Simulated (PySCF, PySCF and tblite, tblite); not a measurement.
**C₅H₆Br₂Cl+: a path driven as rotation about a bond, and NMR exchange**

Aim: the barrier and rate of rotation about a bond in C₅H₆Br₂Cl+ (`ClC[C+](/C=C\Br)CBr`), and what it does to NMR lines.

Computed with tblite 0.8.0 (tight binding) and PySCF 2.14.0 (DFT, with response routines of our own); each step states its level. Atoms count from 0 throughout.

## Step 1: The molecule as given

14 atoms, charge 1, multiplicity 1; geometry from: force field or distance geometry start.

Bonds of the start (Å): C1–C2 1.50, C1–H8 1.08, C1–H9 1.09, C2–C3 1.45, C2–C6 1.49, C3–C4 1.34, C3–H10 1.09, C4–Br5 1.84, C4–H11 1.09, C6–Br7 1.94, C6–H12 1.11, C6–H13 1.09, Cl0–C1 1.79.

## Step 2: GFN2-xTB relaxation, start minimum

What the job is given:

```
{"job": {"xc": "GFN2-xTB", "basis": "xTB", "kind": "relax"}, "charge": 1, "multiplicity": 1}
Cl    -1.240500    -1.735300     1.744800
C     -1.533300    -0.764800     0.268900
C     -0.307600     0.050800    -0.017200
C      0.654200    -0.440900    -0.977000
C      1.964500    -0.632500    -0.758900
Br     2.921800    -0.345200     0.790500
C     -0.171400     1.396000     0.617600
Br    -1.260700     2.670600    -0.367800
H     -2.406100    -0.150000     0.451300
H     -1.765500    -1.463500    -0.531300
H      0.244400    -0.745900    -1.936500
H      2.587600    -1.035700    -1.555100
H     -0.534000     1.401400     1.664400
H      0.845900     1.794600     0.584200
```

The run is started by

```
> OMP_NUM_THREADS=1 python ens_run.py task.json out
```

The driver reads the study from task.json and runs its stages one after another.

The program printed:

```text
step      E/eV     max force
  0    -705.80184    1.662
  1    -705.88931    0.995
  2    -705.95639    0.611
  3    -705.98986    0.679
  4    -706.02952    0.667
  5    -706.07064    0.634
  6    -706.11177    0.511
  7    -706.14415    0.390
  8    -706.16838    0.371
  9    -706.18525    0.332
 10    -706.19460    0.246
 11    -706.20003    0.177
 12    -706.20449    0.170
 13    -706.20818    0.155
 14    -706.21127    0.126
 15    -706.21446    0.132
 16    -706.21829    0.203
 17    -706.22241    0.188
 18    -706.22606    0.152
 19    -706.22924    0.179
 20    -706.23267    0.185
 21    -706.23693    0.257
 22    -706.24192    0.241
 23    -706.24649    0.171
 24    -706.24965    0.120
 25    -706.25194    0.130
 26    -706.25400    0.139
 27    -706.25596    0.115
 28    -706.25806    0.126
 29    -706.26057    0.135
 30    -706.26355    0.158
 31    -706.26687    0.156
 32    -706.27036    0.168
 33    -706.27385    0.149
 34    -706.27740    0.150
 35    -706.28132    0.151
 36    -706.28538    0.169
 37    -706.28877    0.181
 38    -706.29101    0.142
 39    -706.29267    0.111
 40    -706.29443    0.115
 41    -706.29630    0.123
 42    -706.29808    0.097
 43    -706.29960    0.092
 44    -706.30035    0.085
 45    -706.30194    0.098
 46    -706.30340    0.107
 47    -706.30530    0.102
 48    -706.30735    0.119
 49    -706.30921    0.147
 50    -706.31155    0.124
 51    -706.31368    0.130
 52    -706.31697    0.127
 53    -706.31901    0.116
 54    -706.32338    0.151
 55    -706.32685    0.150
 56    -706.32928    0.222
 57    -706.33192    0.183
 58    -706.33450    0.124
 59    -706.33890    0.188
 60    -706.34208    0.196
 61    -706.34966    0.295
 62    -706.35569    0.295
 63    -706.35489    0.491
 64    -706.36555    0.144
 65    -706.36901    0.137
 66    -706.37557    0.155
 67    -706.37771    0.113
 68    -706.37973    0.088
 69    -706.38152    0.073
 70    -706.38221    0.076
 71    -706.38282    0.062
 72    -706.38324    0.061
 73    -706.38364    0.062
 74    -706.38400    0.044
 75    -706.38425    0.034
 76    -706.38442    0.034
 77    -706.38462    0.037
 78    -706.38488    0.042
 79    -706.38515    0.038
 80    -706.38532    0.022
 81    -706.38541    0.020
 82    -706.38547    0.017
 83    -706.38551    0.017
 84    -706.38554    0.011
 85    -706.38557    0.013
 86    -706.38561    0.016
 87    -706.38564    0.016
 88    -706.38567    0.016
 89    -706.38570    0.019
 90    -706.38575    0.019
 91    -706.38583    0.022
 92    -706.38592    0.023
 93    -706.38600    0.018
 94    -706.38605    0.016
 95    -706.38608    0.015
 96    -706.38610    0.010
 97    -706.38611    0.006
 98    -706.38611    0.005
 99    -706.38612    0.006
100    -706.38613    0.008
101    -706.38614    0.009
102    -706.38615    0.009
103    -706.38617    0.007
104    -706.38618    0.006
105    -706.38619    0.007
106    -706.38620    0.007
107    -706.38621    0.007
108    -706.38621    0.006
109    -706.38621    0.005
110    -706.38622    0.005
111    -706.38622    0.005
112    -706.38622    0.004
113    -706.38623    0.004
114    -706.38623    0.005
115    -706.38623    0.004
116    -706.38623    0.004
117    -706.38624    0.003
118    -706.38624    0.004
119    -706.38624    0.003
```

Relaxing gained 0.584 eV and moved the atoms by 0.74 Å on average (rms).

## Step 3: Relaxed scan, rotation

What the job is given:

```
{"job": {"xc": "GFN2-xTB", "basis": "xTB", "coordinate": [["t", [4, 3, 2, 1], 0.25], ["t", [4, 3, 2, 6], 0.25], ["t", [10, 3, 2, 1], 0.25], ["t", [10, 3, 2, 6], 0.25]], "kind": "drive"}, "charge": 1, "multiplicity": 1}
Cl    -1.480027    -1.718021     1.464120
C     -1.708814    -0.599932     0.048208
C     -0.331451    -0.059409     0.083118
C      0.654047    -0.709488    -0.678277
C      1.965092    -0.401484    -0.909627
Br     2.918561     1.083813    -0.378865
C     -0.108008     1.115495     0.947392
Br    -0.307403     2.563253    -0.404991
H     -2.491913     0.117546     0.284883
H     -1.961024    -1.187632    -0.831655
H      0.313766    -1.602769    -1.191406
H      2.545550    -1.069812    -1.535227
H     -0.889510     1.261182     1.690235
H      0.880457     1.206784     1.389925
```

The program printed:

```text
point  coordinate     E/eV
  0     99.900     -706.35511
  1    115.000     -706.30777
  2    129.800     -706.25551
  3    144.500     -706.17507
  4    159.400     -706.06363
  5    174.800     -705.97627
  6    190.200     -705.93156
  7    205.700     -705.93818
  8    222.100     -706.05538
  9    236.700     -706.22966
 10    251.100     -706.34058
 11    265.400     -706.37468
```

The highest point is number 6, 9.8 kcal/mol above the first.

## Step 4: Nudged elastic band, leg 1

The job, as its differences from that of step 3:

```diff
@@ -1,2 +1,2 @@
-{"job": {"xc": "GFN2-xTB", "basis": "xTB", "coordinate": [["t", [4, 3, 2, 1], 0.25], ["t", [4, 3, 2, 6], 0.25], ["t", [10, 3, 2, 1], 0.25], ["t", [10, 3, 2, 6], 0.25]], "kind": "drive"}, "charge": 1, "multiplicity": 1}
+{"job": {"xc": "GFN2-xTB", "basis": "xTB", "kind": "neb"}, "charge": 1, "multiplicity": 1}
 Cl    -1.480027    -1.718021     1.464120
```

The program printed:

```text
image   E - E0 / eV
  0       0.0000
  1       0.0787
  2       0.1738
  3       0.3883
  4       0.4515
  5       0.1533
  6       0.0108
```

The highest point is number 4, 10.4 kcal/mol above the first.

## Step 5: Saddle search, leg 1

What the job is given:

```
{"job": {"xc": "GFN2-xTB", "basis": "xTB", "kind": "saddle"}, "charge": 1, "multiplicity": 1}
Cl    -0.327296    -1.056696     1.752272
C     -1.409929    -0.835581     0.343291
C     -0.266722     0.093121     0.181576
C      0.795615    -0.160363    -0.795700
C      1.862793    -0.954453    -0.803363
Br     2.477401    -2.086600     0.563865
C     -0.459805     1.528912     0.565510
Br    -1.406991     2.384522    -0.945100
H     -2.380539    -0.430381     0.616530
H     -1.453251    -1.715610    -0.291067
H      0.662135     0.482871    -1.661984
H      2.515410    -0.957206    -1.664542
H     -1.093317     1.650787     1.443251
H      0.484497     2.056676     0.695461
```

The program printed:

```text
step      E/eV     max force
  0    -705.93476   0.0354
  1    -705.93034   0.0602
  2    -705.92838   0.1001
  3    -705.92888   0.0181
  4    -705.92887   0.0033
lowest wavenumbers (cm-1): -48.0 55.2 116.4 124.9 168.9 207.5
```

Point group C1; 1 imaginary mode, 48i cm⁻¹, carried by Br5, C3, C4, Cl0. Steps downhill from it reached both ends.

## Step 6: Shieldings, start: BHandHLYP/pcSseg-1

What the job is given:

```
{"job": {"kind": "nmr", "xc": "BHandHLYP", "basis": "pcSseg-1", "pop": false}, "charge": 1, "multiplicity": 1}
Cl    -1.480027    -1.718021     1.464120
C     -1.708814    -0.599932     0.048208
C     -0.331451    -0.059409     0.083118
C      0.654047    -0.709488    -0.678277
C      1.965092    -0.401484    -0.909627
Br     2.918561     1.083813    -0.378865
C     -0.108008     1.115495     0.947392
Br    -0.307403     2.563253    -0.404991
H     -2.491913     0.117546     0.284883
H     -1.961024    -1.187632    -0.831655
H      0.313766    -1.602769    -1.191406
H      2.545550    -1.069812    -1.535227
H     -0.889510     1.261182     1.690235
H      0.880457     1.206784     1.389925
```

The program printed:

```text
coarse grid: 61712 points
cycle   1  E = -5801.4424570821  dE = -8.727e-01  |g| = 9.765e-01  |ddm| = 3.674e+00
cycle   2  E = -5801.4176489498  dE =  2.481e-02  |g| = 7.656e-01  |ddm| = 1.434e+00
cycle   3  E = -5801.5442795581  dE = -1.266e-01  |g| = 2.494e-01  |ddm| = 9.518e-01
cycle   4  E = -5801.5595061268  dE = -1.523e-02  |g| = 5.525e-02  |ddm| = 2.858e-01
cycle   5  E = -5801.5599119900  dE = -4.059e-04  |g| = 1.294e-02  |ddm| = 5.711e-02
cycle   6  E = -5801.5599528969  dE = -4.091e-05  |g| = 6.651e-03  |ddm| = 1.951e-02
cycle   7  E = -5801.5599661529  dE = -1.326e-05  |g| = 1.941e-03  |ddm| = 8.003e-03
cycle   8  E = -5801.5599674445  dE = -1.292e-06  |g| = 6.286e-04  |ddm| = 2.731e-03
final grid: 126168 points
cycle   9  E = -5801.5599326743  dE = -1.710e-07  |g| = 6.449e-04  |ddm| = 2.144e-03
cycle  10  E = -5801.5599326368  dE =  3.745e-08  |g| = 8.281e-04  |ddm| = 1.564e-03
cycle  11  E = -5801.5599328177  dE = -1.809e-07  |g| = 7.052e-05  |ddm| = 8.583e-04
cycle  12  E = -5801.5599328207  dE = -2.927e-09  |g| = 4.851e-05  |ddm| = 1.544e-04
cycle  13  E = -5801.5599328221  dE = -1.418e-09  |g| = 1.802e-05  |ddm| = 1.228e-04
cycle  14  E = -5801.5599328222  dE = -6.457e-11  |g| = 2.688e-06  |ddm| = 2.566e-05
converged SCF energy = -5801.5599328222

GIAO shielding tensors (ppm)
atom      isotropic    diamagn.    paramagn.     s11        s22        s33       span
  0 Cl     712.854    1145.101    -432.248    486.172    662.641    989.748    503.575
  1 C      128.560     245.245    -116.686    115.617    122.427    147.636     32.018
  2 C      -21.239     258.643    -279.883   -126.728    -90.049    153.059    279.787
  3 C       47.814     252.466    -204.652    -58.407     52.258    149.592    207.999
  4 C      -37.168     248.705    -285.873   -167.879    -87.430    143.806    311.685
  5 Br    1401.913    3122.548   -1720.635    598.232   1530.332   2077.176   1478.944
  6 C      139.435     242.885    -103.451    121.485    130.690    166.130     44.645
  7 Br    2036.505    3121.622   -1085.117   1351.204   1663.750   3094.561   1743.357
  8 H       26.971      27.584      -0.614     22.221     27.195     31.496      9.275
  9 H       26.989      27.743      -0.754     22.687     25.451     32.829     10.142
 10 H       24.226      29.979      -5.752     20.725     23.232     28.722      7.997
 11 H       21.731      25.733      -4.002     17.532     18.756     28.904     11.371
 12 H       27.240      27.445      -0.205     21.503     25.949     34.269     12.767
 13 H       26.341      27.280      -0.939     21.736     25.816     31.471      9.735
```

Run time: 40 s. Hardware: 1 thread of Arm Neoverse V2, shared host; peak memory 0.98 GiB.

This run: HOMO -13.55 eV, LUMO -7.94 eV.

(Part 1 of 2 ends here.)
